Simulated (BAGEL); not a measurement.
# BBrCl2 (bromodichloroborane): HF/cc-pVDZ (density fitting with qzvpp-jkfit)

What is the vertical ionisation energy of BBrCl2 (bromodichloroborane) at HF/cc-pVDZ (density fitting with qzvpp-jkfit)? 

The calculation is run with BAGEL 1.2.2.

2 further runs of the same task are left out: 2 set aside as unsound or not needed.

### 1 The molecule

BBrCl2: 4 atoms, total charge 0, spin state singlet. SMILES: `ClB(Cl)Br`. Geometry: relaxed at PBE0-D4/def2-TZVP.

Bond lengths: Cl1–B2 1.735 Å, B2–Cl3 1.735 Å, B2–Br4 1.901 Å. Angles: Cl1–B2–Cl3 120.1°, Cl1–B2–Br4 119.9°, Cl3–B2–Br4 119.9°.

### 2 The energy at HF/cc-pVDZ (density fitting with qzvpp-jkfit)

The input, input.json:

```json
{ "bagel": [

{
  "title": "molecule",
  "basis": "cc-pvdz.json",
  "df_basis": "qzvpp-jkfit",
  "angstrom": true,
  "geometry": [
    { "atom": "Cl", "xyz": [    0.582100,    0.666000,    1.510800 ] },
    { "atom": "B", "xyz": [    0.037200,   -0.038100,    0.022100 ] },
    { "atom": "Cl", "xyz": [    0.444300,   -1.679200,   -0.365600 ] },
    { "atom": "Br", "xyz": [   -1.008100,    0.991100,   -1.187600 ] }
  ]
},
{
  "title": "hf"
},
{
  "title": "print",
  "file": "orbitals.molden",
  "orbitals": true
}

]}
```

The basis set cc-pVDZ is read from a file made from the Basis Set Exchange's data (not shown).

Command:

```bash
$ BAGEL_NUM_THREADS=1 BAGEL input.json > input.out
```

The log of the run:

```text
* using 1 threads per process

  ===============================================================
  ===============================================================

  *** Geometry ***

  { "atom" : "Cl", "xyz" : [      1.100010,      1.258558,      2.854998 ] },
  { "atom" : "B", "xyz" : [      0.070298,     -0.071999,      0.041763 ] },
  { "atom" : "Cl", "xyz" : [      0.839605,     -3.173228,     -0.690884 ] },
  { "atom" : "Br", "xyz" : [     -1.905033,      1.872908,     -2.244239 ] },

  Number of auxiliary basis functions:      597

  Since a DF basis is specified, we compute 2- and 3-index integrals:
    o Being stored without compression. Storage requirement is 0.028 GB

  Number of basis functions:       77
  Number of electrons      :       74

    * METHOD: MOLECULE                             0.31

  *** RHF ***

  === Nuclear Repulsion ===
   351.4092291196

      * DIIS with orbital gradients will be used.

  === RHF iteration (cc-pvdz.json) ===
      0      -3516.14775504          0.00614901           0.13
      1      -3516.19078209          0.00350846           0.13
      2      -3516.19831435          0.00095042           0.13
      3      -3516.19914612          0.00016401           0.13
      4      -3516.19918439          0.00003424           0.13
      5      -3516.19918614          0.00001192           0.13
      6      -3516.19918630          0.00000321           0.12
      7      -3516.19918632          0.00000076           0.12
      8      -3516.19918632          0.00000023           0.13
      9      -3516.19918632          0.00000008           0.13
     10      -3516.19918632          0.00000003           0.13
     11      -3516.19918632          0.00000001           0.13
    * SCF iteration converged.

    * Permanent dipole moment:
           (   -0.008286,     0.008084,    -0.009868) a.u.

    * METHOD: HF                                   1.78

    * METHOD: PRINT                                0.01

  ===============================================================
```

Run time: 2.3 s. Hardware: 1 thread of Arm Neoverse V2, shared host.

### 3 The doublet cation at the same level

The input, input.json:

```json
{ "bagel" : [

{
  "title" : "molecule",
  "basis" : "cc-pvdz.json",
  "df_basis" : "qzvpp-jkfit",
  "angstrom" : true,
  "geometry" : [
    { "atom" : "Cl", "xyz" : [       0.582100,       0.666000,       1.510800 ] },
    { "atom" : "B", "xyz" : [       0.037200,      -0.038100,       0.022100 ] },
    { "atom" : "Cl", "xyz" : [       0.444300,      -1.679200,      -0.365600 ] },
    { "atom" : "Br", "xyz" : [      -1.008100,       0.991100,      -1.187600 ] }
  ]
},

{
  "title" : "uhf",
  "charge" : 1,
  "nopen" : 1
},

{
  "title" : "print",
  "file" : "orbitals.molden",
  "orbitals" : true
}

]}
```

The basis set cc-pVDZ is read from a file made from the Basis Set Exchange's data (not shown).

Command:

```bash
$ BAGEL_NUM_THREADS=1 BAGEL input.json > input.out
```

The log of the run:

```text
* using 1 threads per process

  ===============================================================
  ===============================================================

  *** Geometry ***

  { "atom" : "Cl", "xyz" : [      1.100010,      1.258558,      2.854998 ] },
  { "atom" : "B", "xyz" : [      0.070298,     -0.071999,      0.041763 ] },
  { "atom" : "Cl", "xyz" : [      0.839605,     -3.173228,     -0.690884 ] },
  { "atom" : "Br", "xyz" : [     -1.905033,      1.872908,     -2.244239 ] },

  Number of auxiliary basis functions:      597

  Since a DF basis is specified, we compute 2- and 3-index integrals:
    o Being stored without compression. Storage requirement is 0.028 GB

  Number of basis functions:       77
  Number of electrons      :       74

    * METHOD: MOLECULE                             0.31

  *** Open-shell HF ***

  === Nuclear Repulsion ===
   351.4092291196

      * DIIS with orbital gradients will be used.

  === UHF iteration (cc-pvdz.json) ===
      0      -3515.72243095          0.01710845           0.26
      1      -3515.78744263          0.01015155           0.25
      2      -3515.80361894          0.00651878           0.25
      3      -3515.81082870          0.00127427           0.25
      4      -3515.81280280          0.00066133           0.25
      5      -3515.81343536          0.00031699           0.25
      6      -3515.81363802          0.00004174           0.25
      7      -3515.81364484          0.00001352           0.25
      8      -3515.81364627          0.00000478           0.25
      9      -3515.81364666          0.00000123           0.25
     10      -3515.81364672          0.00000064           0.25
     11      -3515.81364673          0.00000043           0.25
     12      -3515.81364673          0.00000012           0.25
     13      -3515.81364673          0.00000004           0.25
     14      -3515.81364673          0.00000002           0.25
     15      -3515.81364673          0.00000001           0.25
    * SCF iteration converged.

    * S^2 (UHF) is 0.7579

    * Permanent dipole moment:
           (    0.653346,    -0.643265,     0.755680) a.u.

    * METHOD: UHF                                  4.26

    * METHOD: PRINT                                0.01

  ===============================================================
```

Wall time 4.8 s (1 thread of Arm Neoverse V2, shared host).

### 4 What came out

At HF/cc-pVDZ (density fitting with qzvpp-jkfit):

```
                                          quantity           value
                      singlet BBrCl2: total energy  -3516.19919 Eh
                     singlet BBrCl2: dipole moment          0.04 D
                       singlet BBrCl2: HOMO energy       -11.67 eV
                       singlet BBrCl2: LUMO energy         2.08 eV
                     singlet BBrCl2: HOMO–LUMO gap        13.75 eV
                      doublet cation: total energy  -3515.81365 Eh
                              doublet cation: ⟨S²⟩           0.758
vertical ionisation energy (to the doublet cation)       10.491 eV
```

What this shows: The vertical ionisation energy comes to 10.49 eV (242 kcal/mol). −ε(HOMO) before ionisation, 11.67 eV, is 1.18 eV above this ionisation energy.
